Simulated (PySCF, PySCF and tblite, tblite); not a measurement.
# C₇H₇FO: conformers and averaged spectra

Which conformers does C₇H₇FO (`COc1cccc(F)c1`) populate, and what do their averaged NMR parameters look like?

Computed with tblite 0.8.0 (tight binding) and PySCF 2.14.0 (DFT, with response routines of our own); each step states its level. Atoms count from 0 throughout.

## (1) The starting structure

16 atoms, charge 0, multiplicity 1; geometry from: MMFF94s geometry.

Bonds of the start (Å): C0–H10 1.09, C0–H11 1.09, C0–H9 1.08, C0–O1 1.43, C2–C3 1.41, C2–C8 1.39, C3–C4 1.40, C3–H12 1.09, C4–C5 1.39, C4–H13 1.08, C5–C6 1.39, C5–H14 1.08, C6–C8 1.40, C6–F7 1.34, C8–H15 1.07, O1–C2 1.36.

## (2) GFN2-xTB relaxation, conformer 1

The job: settings as JSON, then the geometry in Å.

```
{"job": {"xc": "GFN2-xTB", "basis": "xTB", "kind": "relax"}, "charge": 0, "multiplicity": 1}
C      2.695700     0.098800    -0.301500
O      1.613600     0.971400     0.054300
C      0.367700     0.431500     0.045800
C     -0.658700     1.332700     0.400300
C     -1.995200     0.915400     0.438700
C     -2.325400    -0.391500     0.082500
C     -1.307200    -1.268400    -0.281800
F     -1.615900    -2.526100    -0.607000
C      0.031800    -0.876900    -0.302200
H      3.613700     0.671900    -0.228300
H      2.760900    -0.745600     0.389400
H      2.577700    -0.244700    -1.333400
H     -0.408600     2.349200     0.689600
H     -2.768600     1.618100     0.715100
H     -3.354500    -0.720800     0.097600
H      0.765200    -1.606100    -0.582900
```

Command:

```console
> OMP_NUM_THREADS=1 python ens_run.py task.json out
```

One launch serves the whole session.

Log:

```text
step      E/eV     max force
  0    -743.99885    1.211
  1    -744.03953    0.416
  2    -744.04868    0.240
  3    -744.05434    0.202
  4    -744.05702    0.165
  5    -744.05880    0.116
  6    -744.05979    0.076
  7    -744.06064    0.064
  8    -744.06105    0.046
  9    -744.06122    0.036
 10    -744.06122    0.036
 11    -744.06127    0.025
 12    -744.06136    0.016
 13    -744.06137    0.009
 14    -744.06139    0.010
 15    -744.06140    0.008
 16    -744.06141    0.006
 17    -744.06141    0.007
 18    -744.06142    0.007
 19    -744.06142    0.006
 20    -744.06143    0.003
```

Gain 0.063 eV; displacement 0.02 Å root mean square.

GFN2-xTB relaxation, conformer 2:

The job: settings as JSON, then the geometry in Å.

```
{"job": {"xc": "GFN2-xTB", "basis": "xTB", "kind": "relax"}, "charge": 0, "multiplicity": 1}
C     -2.697000    -0.102400     0.083100
O     -1.600500    -0.976400     0.191300
C     -0.341000    -0.432800     0.081400
C     -0.069500     0.928300    -0.160600
C      1.255900     1.356100    -0.250800
C      2.299000     0.446500    -0.137300
C      2.017800    -0.889500     0.090100
F      3.028600    -1.765300     0.217300
C      0.709000    -1.339200     0.201900
H     -2.697400     0.656700     0.879100
H     -2.741900     0.361700    -0.909400
H     -3.621100    -0.695500     0.207000
H     -0.862500     1.660700    -0.243800
H      1.474000     2.408100    -0.440000
H      3.333500     0.779100    -0.212600
H      0.505300    -2.387100     0.391800
```

Log:

```text
step      E/eV     max force
  0    -743.99925    0.663
  1    -744.02241    0.341
  2    -744.03247    0.270
  3    -744.03983    0.207
  4    -744.04251    0.155
  5    -744.04427    0.121
  6    -744.04543    0.098
  7    -744.04606    0.067
  8    -744.04639    0.056
  9    -744.04656    0.036
 10    -744.04656    0.036
 11    -744.04662    0.031
 12    -744.04670    0.017
 13    -744.04673    0.013
 14    -744.04674    0.010
 15    -744.04676    0.009
 16    -744.04677    0.008
 17    -744.04677    0.006
 18    -744.04678    0.006
 19    -744.04678    0.007
 20    -744.04679    0.005
 21    -744.04679    0.003
```

Relaxing gained 0.048 eV and moved the atoms by 0.02 Å on average (rms).

## (3) DFT optimisation, start 1: PBE0-D3(BJ)/def2-SVP

The job: settings as JSON, then the geometry in Å.

```
{"job": {"kind": "geom", "xc": "PBE0", "basis": "def2-SVP", "d3": "d3bj", "grid": 1, "maxiter": 40}, "charge": 0, "multiplicity": 1}
C      2.679369     0.095907    -0.300928
O      1.612735     0.943087     0.056924
C      0.352700     0.440742     0.045458
C     -0.672608     1.359268    -0.196102
C     -1.988261     0.949258    -0.229996
C     -2.321517    -0.381404    -0.025403
C     -1.296793    -1.273297     0.213120
F     -1.591757    -2.576126     0.417000
C      0.034180    -0.896536     0.254113
H      3.578233     0.704368    -0.218357
H      2.757654    -0.758900     0.378079
H      2.578721    -0.263026    -1.330000
H     -0.404103     2.391203    -0.354170
H     -2.768093     1.670944    -0.417739
H     -3.343144    -0.722908    -0.049048
H      0.780748    -1.649361     0.446142
```

Log:

```text
step      E/eV     max force
  0    -12114.43937   0.9826
  1    -12114.50519   0.2564
  2    -12114.51085   0.6577
  3    -12114.51795   0.4295
  4    -12114.51987   0.8464
  5    -12114.53494   0.2859
  6    -12114.54033   0.1936
  7    -12114.54253   0.0419
  8    -12114.54395   0.1495
  9    -12114.54499   0.0456
 10    -12114.54506   0.0184
```

It took 2.3 min on 1 thread of Arm Neoverse V1, shared host; peak memory 0.62 GiB.

The energy fell by 0.106 eV, and the atoms moved 0.24 Å (root mean square).

## (4) DFT optimisation, start 2: PBE0-D3(BJ)/def2-SVP

The job: settings as JSON, then the geometry in Å.

```
{"job": {"kind": "geom", "xc": "PBE0", "basis": "def2-SVP", "d3": "d3bj", "grid": 1, "maxiter": 40}, "charge": 0, "multiplicity": 1}
C     -2.700716    -0.095627     0.083156
O     -1.590322    -0.953790     0.195916
C     -0.344736    -0.426836     0.078656
C      0.002358     0.883252     0.395765
C      1.309303     1.313101     0.233648
C      2.289257     0.462466    -0.240889
C      1.925154    -0.837185    -0.549430
F      2.865301    -1.687083    -1.013499
C      0.635583    -1.297302    -0.400411
H     -2.695473     0.672529     0.862922
H     -2.740702     0.382950    -0.900477
H     -3.575770    -0.730818     0.209887
H     -0.734276     1.576333     0.768625
H      1.563188     2.332030     0.483446
H      3.308886     0.785167    -0.372359
H      0.375856    -2.313250    -0.647305
```

Log:

```text
step      E/eV     max force
  0    -12114.43161   0.9522
  1    -12114.49671   0.2737
  2    -12114.50245   0.6553
  3    -12114.50464   0.5091
  4    -12114.51539   0.7560
  5    -12114.52658   0.3517
  6    -12114.53251   0.1244
  7    -12114.53500   0.1106
  8    -12114.53713   0.0963
  9    -12114.53529   0.2258
 10    -12114.53763   0.0444
 11    -12114.53766   0.0247
 12    -12114.53771   0.0089
```

It took 2.6 min on 1 thread of Arm Neoverse V1, shared host; peak memory 0.62 GiB.

Gain 0.106 eV; displacement 0.25 Å root mean square.

## (5) Shieldings, conformer 1: WP04/pcSseg-1 in chloroform

The job: settings as JSON, then the geometry in Å.

```
{"job": {"xc": "WP04", "basis": "pcSseg-1", "solvent": "chloroform", "kind": "nmr", "pop": true}, "charge": 0, "multiplicity": 1}
C      2.677536     0.069957    -0.185163
O      1.597054     0.958323    -0.240381
C      0.347745     0.467298    -0.144120
C     -0.697866     1.399129    -0.226787
C     -2.014010     0.970022    -0.133629
C     -2.325618    -0.380478     0.042715
C     -1.274896    -1.280742     0.120161
F     -1.534965    -2.577507     0.288111
C      0.057925    -0.889917     0.030227
H      3.587634     0.675281    -0.284031
H      2.713480    -0.474215     0.775588
H      2.645383    -0.664692    -1.009023
H     -0.444940     2.451199    -0.364436
H     -2.822059     1.702122    -0.199462
H     -3.353252    -0.736832     0.119058
H      0.828913    -1.655729     0.100266
```

Log:

```text
coarse grid: 14120 points
cycle   1  E = -455.4976837010  dE =  1.397e+00  |g| = 1.037e+00  |ddm| = 3.970e+00
cycle   2  E = -455.2668218506  dE =  2.309e-01  |g| = 1.544e+00  |ddm| = 2.071e+00
cycle   3  E = -455.6678601818  dE = -4.010e-01  |g| = 2.641e-01  |ddm| = 1.446e+00
cycle   4  E = -455.6827740570  dE = -1.491e-02  |g| = 6.013e-02  |ddm| = 2.436e-01
cycle   5  E = -455.6833757756  dE = -6.017e-04  |g| = 2.880e-02  |ddm| = 6.162e-02
cycle   6  E = -455.6835760677  dE = -2.003e-04  |g| = 6.043e-03  |ddm| = 2.960e-02
cycle   7  E = -455.6835834632  dE = -7.396e-06  |g| = 3.075e-03  |ddm| = 7.437e-03
final grid: 138872 points
cycle   8  E = -455.7858979254  dE = -6.789e-05  |g| = 1.211e-02  |ddm| = 6.666e-02
cycle   9  E = -455.7858427786  dE =  5.515e-05  |g| = 2.055e-02  |ddm| = 2.290e-02
cycle  10  E = -455.7859285216  dE = -8.574e-05  |g| = 1.885e-03  |ddm| = 1.517e-02
cycle  11  E = -455.7859293274  dE = -8.058e-07  |g| = 2.837e-04  |ddm| = 1.628e-03
cycle  12  E = -455.7859293375  dE = -1.016e-08  |g| = 1.798e-04  |ddm| = 3.766e-04
cycle  13  E = -455.7859293436  dE = -6.029e-09  |g| = 3.901e-05  |ddm| = 1.675e-04
cycle  14  E = -455.7859293439  dE = -3.156e-10  |g| = 1.813e-05  |ddm| = 4.675e-05
converged SCF energy = -455.7859293439

GIAO shielding tensors (ppm)
atom      isotropic    diamagn.    paramagn.     s11        s22        s33       span
  0 C      115.978     245.163    -129.185     89.003     95.383    163.549     74.546
  1 O      212.473     400.197    -187.724    113.424    250.107    273.888    160.464
  2 C        5.340     257.328    -251.988    -73.379     -8.776     98.176    171.555
  3 C       53.671     254.543    -200.872    -33.437     42.030    152.419    185.855
  4 C       37.184     255.562    -218.378    -70.664     19.618    162.599    233.264
  5 C       60.305     257.726    -197.421    -21.191     46.560    155.545    176.736
  6 C       -0.085     254.886    -254.971    -88.597     19.150     69.191    157.788
  7 F      296.723     481.990    -185.268    225.353    306.572    358.243    132.890
  8 C       69.094     261.474    -192.380     -0.157     49.789    157.651    157.808
  9 H       27.605      26.875       0.731     23.430     26.249     33.138      9.709
 10 H       27.949      29.771      -1.823     24.458     26.104     33.284      8.826
 11 H       27.989      29.501      -1.512     24.562     26.057     33.349      8.787
 12 H       24.852      31.882      -7.030     21.126     25.009     28.420      7.294
 13 H       24.393      29.485      -5.091     21.123     25.177     26.881      5.759
 14 H       24.929      29.017      -4.088     21.472     25.662     27.653      6.181
 15 H       25.161      33.894      -8.732     20.693     24.635     30.156      9.463
```

Wall time 28 s (1 thread of Arm Neoverse V1, shared host); peak memory 1 GiB.

This run: HOMO -7.81 eV, LUMO -2.41 eV; dipole 1.68 D.

## (6) Single-point energy, conformer 1: PBE0/def2-SVPD in chloroform

Changed since step 5:

```diff
@@ -1,2 +1,2 @@
-{"job": {"xc": "WP04", "basis": "pcSseg-1", "solvent": "chloroform", "kind": "nmr", "pop": true}, "charge": 0, "multiplicity": 1}
+{"job": {"xc": "PBE0", "basis": "def2-SVPD", "solvent": "chloroform", "kind": "sp"}, "charge": 0, "multiplicity": 1}
 C      2.677536     0.069957    -0.185163
```

Log:

```text
coarse grid: 14120 points
cycle   1  E = -445.0783451909  dE =  1.490e+00  |g| = 5.904e-01  |ddm| = 1.144e+01
cycle   2  E = -445.0341525750  dE =  4.419e-02  |g| = 7.753e-01  |ddm| = 3.016e+00
cycle   3  E = -445.1451125667  dE = -1.110e-01  |g| = 1.045e-01  |ddm| = 1.241e+00
cycle   4  E = -445.1472901300  dE = -2.178e-03  |g| = 3.744e-02  |ddm| = 4.886e-01
cycle   5  E = -445.1476085024  dE = -3.184e-04  |g| = 9.537e-03  |ddm| = 1.436e-01
cycle   6  E = -445.1476283251  dE = -1.982e-05  |g| = 3.166e-03  |ddm| = 6.099e-02
cycle   7  E = -445.1476307254  dE = -2.400e-06  |g| = 9.045e-04  |ddm| = 1.346e-02
final grid: 138872 points
cycle   8  E = -445.2173596397  dE = -4.477e-05  |g| = 1.047e-02  |ddm| = 2.797e-01
cycle   9  E = -445.2173355235  dE =  2.412e-05  |g| = 1.564e-02  |ddm| = 7.357e-02
cycle  10  E = -445.2173821913  dE = -4.667e-05  |g| = 1.417e-03  |ddm| = 3.988e-02
cycle  11  E = -445.2173826534  dE = -4.620e-07  |g| = 2.152e-04  |ddm| = 4.031e-03
cycle  12  E = -445.2173826611  dE = -7.760e-09  |g| = 1.285e-04  |ddm| = 1.469e-03
cycle  13  E = -445.2173826649  dE = -3.820e-09  |g| = 3.078e-05  |ddm| = 3.958e-04
cycle  14  E = -445.2173826652  dE = -2.293e-10  |g| = 8.643e-06  |ddm| = 1.247e-04
converged SCF energy = -445.2173826652
```

Run time: 22 s. Hardware: 1 thread of Arm Neoverse V1, shared host; peak memory 0.97 GiB.

In short: HOMO -6.65 eV, LUMO -0.34 eV; dipole 1.63 D.

## (7) Shieldings, conformer 2: WP04/pcSseg-1 in chloroform

The job: settings as JSON, then the geometry in Å.

```
{"job": {"xc": "WP04", "basis": "pcSseg-1", "solvent": "chloroform", "kind": "nmr", "pop": false}, "charge": 0, "multiplicity": 1}
C     -2.685885    -0.090265     0.202512
O     -1.612650    -0.931380    -0.114020
C     -0.366262    -0.422867    -0.118271
C     -0.055898     0.910589     0.176798
C      1.276363     1.326212     0.141864
C      2.304456     0.447540    -0.180009
C      1.965557    -0.872275    -0.469627
F      2.932179    -1.734284    -0.782117
C      0.657522    -1.322586    -0.444935
H     -2.594680     0.327242     1.220891
H     -2.780245     0.743286    -0.515980
H     -3.592777    -0.706311     0.151992
H     -0.836665     1.626267     0.432094
H      1.513438     2.367460     0.372722
H      3.349173     0.758559    -0.211519
H      0.419264    -2.361250    -0.674743
```

Log:

```text
coarse grid: 14120 points
cycle   1  E = -455.4984230930  dE =  1.396e+00  |g| = 1.037e+00  |ddm| = 3.952e+00
cycle   2  E = -455.2780469060  dE =  2.204e-01  |g| = 1.532e+00  |ddm| = 1.989e+00
cycle   3  E = -455.6700357551  dE = -3.920e-01  |g| = 2.530e-01  |ddm| = 1.348e+00
cycle   4  E = -455.6833505300  dE = -1.331e-02  |g| = 5.806e-02  |ddm| = 2.262e-01
cycle   5  E = -455.6839066631  dE = -5.561e-04  |g| = 2.782e-02  |ddm| = 5.802e-02
cycle   6  E = -455.6840913459  dE = -1.847e-04  |g| = 5.830e-03  |ddm| = 2.828e-02
cycle   7  E = -455.6840981985  dE = -6.853e-06  |g| = 2.977e-03  |ddm| = 7.188e-03
final grid: 138872 points
cycle   8  E = -455.7856260743  dE = -6.203e-05  |g| = 1.187e-02  |ddm| = 5.427e-02
cycle   9  E = -455.7855754657  dE =  5.061e-05  |g| = 1.983e-02  |ddm| = 2.216e-02
cycle  10  E = -455.7856560181  dE = -8.055e-05  |g| = 1.979e-03  |ddm| = 1.469e-02
cycle  11  E = -455.7856568894  dE = -8.713e-07  |g| = 2.883e-04  |ddm| = 1.687e-03
cycle  12  E = -455.7856568999  dE = -1.048e-08  |g| = 1.829e-04  |ddm| = 3.519e-04
cycle  13  E = -455.7856569062  dE = -6.285e-09  |g| = 3.955e-05  |ddm| = 1.664e-04
cycle  14  E = -455.7856569065  dE = -3.092e-10  |g| = 1.877e-05  |ddm| = 4.789e-05
converged SCF energy = -455.7856569065

GIAO shielding tensors (ppm)
atom      isotropic    diamagn.    paramagn.     s11        s22        s33       span
  0 C      115.795     245.139    -129.344     88.304     95.504    163.578     75.274
  1 O      211.957     400.214    -188.257    115.053    249.115    271.702    156.648
  2 C        5.349     257.441    -252.093    -73.938     -8.332     98.315    172.253
  3 C       61.356     259.767    -198.410    -26.467     43.326    167.210    193.677
  4 C       36.479     256.148    -219.669    -72.553     19.717    162.272    234.825
  5 C       59.168     257.362    -198.194    -23.247     45.806    154.945    178.192
  6 C        0.499     257.256    -256.757    -86.598     17.991     70.103    156.702
  7 F      297.542     482.280    -184.738    226.709    305.865    360.053    133.344
  8 C       62.683     255.821    -193.137     -4.092     47.906    144.236    148.328
  9 H       27.937      29.850      -1.913     24.576     25.867     33.367      8.791
 10 H       27.941      29.642      -1.701     24.603     25.827     33.394      8.791
 11 H       27.603      26.939       0.664     23.449     26.228     33.130      9.681
 12 H       25.077      34.586      -9.509     20.889     24.804     29.539      8.650
 13 H       24.348      30.775      -6.427     21.042     24.879     27.124      6.082
 14 H       24.907      28.846      -3.939     21.486     25.684     27.551      6.064
 15 H       24.956      31.085      -6.129     20.880     25.109     28.878      7.998
```

Run time: 27 s. Hardware: 1 thread of Arm Neoverse V1, shared host; peak memory 1.1 GiB.

Key values: HOMO -7.84 eV, LUMO -2.46 eV; dipole 3.77 D.

## (8) Single-point energy, conformer 2: PBE0/def2-SVPD in chloroform

Changed since step 7:

```diff
@@ -1,2 +1,2 @@
-{"job": {"xc": "WP04", "basis": "pcSseg-1", "solvent": "chloroform", "kind": "nmr", "pop": false}, "charge": 0, "multiplicity": 1}
+{"job": {"xc": "PBE0", "basis": "def2-SVPD", "solvent": "chloroform", "kind": "sp"}, "charge": 0, "multiplicity": 1}
 C     -2.685885    -0.090265     0.202512
```

Log:

```text
coarse grid: 14120 points
cycle   1  E = -445.0794046247  dE =  1.489e+00  |g| = 5.902e-01  |ddm| = 1.121e+01
cycle   2  E = -445.0391340638  dE =  4.027e-02  |g| = 7.662e-01  |ddm| = 2.732e+00
cycle   3  E = -445.1461605906  dE = -1.070e-01  |g| = 9.878e-02  |ddm| = 1.244e+00
cycle   4  E = -445.1479950876  dE = -1.834e-03  |g| = 3.690e-02  |ddm| = 4.218e-01
cycle   5  E = -445.1482996704  dE = -3.046e-04  |g| = 9.414e-03  |ddm| = 1.357e-01
cycle   6  E = -445.1483190988  dE = -1.943e-05  |g| = 3.039e-03  |ddm| = 5.579e-02
cycle   7  E = -445.1483213132  dE = -2.214e-06  |g| = 9.122e-04  |ddm| = 1.282e-02
final grid: 138872 points
cycle   8  E = -445.2172410505  dE = -4.130e-05  |g| = 1.021e-02  |ddm| = 2.574e-01
cycle   9  E = -445.2172191956  dE =  2.185e-05  |g| = 1.505e-02  |ddm| = 6.983e-02
cycle  10  E = -445.2172628890  dE = -4.369e-05  |g| = 1.470e-03  |ddm| = 3.853e-02
cycle  11  E = -445.2172633774  dE = -4.884e-07  |g| = 2.101e-04  |ddm| = 3.895e-03
cycle  12  E = -445.2172633851  dE = -7.743e-09  |g| = 1.166e-04  |ddm| = 1.511e-03
cycle  13  E = -445.2172633881  dE = -2.979e-09  |g| = 3.306e-05  |ddm| = 3.324e-04
cycle  14  E = -445.2172633884  dE = -2.544e-10  |g| = 7.642e-06  |ddm| = 1.252e-04
converged SCF energy = -445.2172633884
```

Wall time 21 s (1 thread of Arm Neoverse V1, shared host); peak memory 0.98 GiB.

Key values: HOMO -6.69 eV, LUMO -0.41 eV; dipole 3.48 D.

## (9) Couplings, conformer 1: B3LYP/pcJ-1+pcSseg-1

The job: settings as JSON, then the geometry in Å.

```
{"job": {"xc": "B3LYP", "basis": {"default": "pcSseg-1", "H": "pcJ-1", "F": "pcJ-1"}, "nuclei": ["H", "F", "P", "Si", "B"], "kind": "j"}, "charge": 0, "multiplicity": 1}
C      2.677536     0.069957    -0.185163
O      1.597054     0.958323    -0.240381
C      0.347745     0.467298    -0.144120
C     -0.697866     1.399129    -0.226787
C     -2.014010     0.970022    -0.133629
C     -2.325618    -0.380478     0.042715
C     -1.274896    -1.280742     0.120161
F     -1.534965    -2.577507     0.288111
C      0.057925    -0.889917     0.030227
H      3.587634     0.675281    -0.284031
H      2.713480    -0.474215     0.775588
H      2.645383    -0.664692    -1.009023
H     -0.444940     2.451199    -0.364436
H     -2.822059     1.702122    -0.199462
H     -3.353252    -0.736832     0.119058
H      0.828913    -1.655729     0.100266
```

Log:

```text
coarse grid: 14120 points
cycle   1  E = -445.8081685496  dE =  1.489e+00  |g| = 7.118e-01  |ddm| = 3.739e+00
cycle   2  E = -445.7138076426  dE =  9.436e-02  |g| = 1.025e+00  |ddm| = 1.546e+00
cycle   3  E = -445.8961296155  dE = -1.823e-01  |g| = 1.613e-01  |ddm| = 1.014e+00
cycle   4  E = -445.9016361987  dE = -5.507e-03  |g| = 5.172e-02  |ddm| = 1.800e-01
cycle   5  E = -445.9021973674  dE = -5.612e-04  |g| = 1.761e-02  |ddm| = 5.627e-02
cycle   6  E = -445.9022702618  dE = -7.289e-05  |g| = 5.632e-03  |ddm| = 2.101e-02
cycle   7  E = -445.9022778922  dE = -7.630e-06  |g| = 1.973e-03  |ddm| = 6.532e-03
final grid: 138872 points
cycle   8  E = -445.9866804868  dE = -8.077e-05  |g| = 7.824e-03  |ddm| = 4.334e-02
cycle   9  E = -445.9866632378  dE =  1.725e-05  |g| = 1.225e-02  |ddm| = 1.516e-02
cycle  10  E = -445.9866929407  dE = -2.970e-05  |g| = 1.223e-03  |ddm| = 1.025e-02
cycle  11  E = -445.9866932526  dE = -3.120e-07  |g| = 2.732e-04  |ddm| = 1.211e-03
cycle  12  E = -445.9866932648  dE = -1.215e-08  |g| = 1.535e-04  |ddm| = 3.394e-04
cycle  13  E = -445.9866932699  dE = -5.164e-09  |g| = 3.122e-05  |ddm| = 1.606e-04
cycle  14  E = -445.9866932702  dE = -2.107e-10  |g| = 1.358e-05  |ddm| = 3.885e-05
converged SCF energy = -445.9866932702

Indirect spin-spin couplings (Hz)
  i      j    bonds     total        FC       PSO       DSO        SD
  7 F    9 H    6      0.236     0.349     0.722    -0.837     0.001
  7 F   12 H    5     -1.060    -0.288     0.734    -1.404    -0.102
  7 F   13 H    4      6.009     6.240     1.276    -1.382    -0.126
  7 F   14 H    3      8.565    12.220    -2.723    -0.088    -0.843
  7 F   15 H    3     11.579    15.221    -2.904     0.180    -0.919
  9 H   10 H    2    -12.734   -12.499     2.196    -2.431         -
  9 H   11 H    2    -12.719   -12.483     2.202    -2.438         -
  9 H   15 H    5     -0.261    -0.090     0.933    -1.104         -
 10 H   11 H    2     -9.698    -9.550     2.085    -2.233         -
 10 H   12 H    5     -0.293    -0.090     0.965    -1.167         -
 10 H   13 H    6     -0.190    -0.007     0.795    -0.978         -
 10 H   14 H    7     -0.291    -0.131     0.698    -0.859         -
 11 H   12 H    5     -0.288    -0.089     0.943    -1.143         -
 11 H   13 H    6     -0.192    -0.010     0.788    -0.969         -
 11 H   14 H    7     -0.294    -0.134     0.695    -0.855         -
 12 H   13 H    3      9.348     9.568     0.114    -0.335         -
 12 H   14 H    4      0.497     0.806     1.436    -1.745         -
 12 H   15 H    4      2.127     2.452     1.563    -1.887         -
 13 H   14 H    3      9.091     9.301     0.168    -0.378         -
 14 H   15 H    4      1.999     2.311     1.559    -1.871         -
```

Wall time 49 s (1 thread of Arm Neoverse V1, shared host); peak memory 1 GiB.

Key values: HOMO -6.37 eV, LUMO -0.43 eV; dipole 1.44 D.

[end of part 1 of 2]
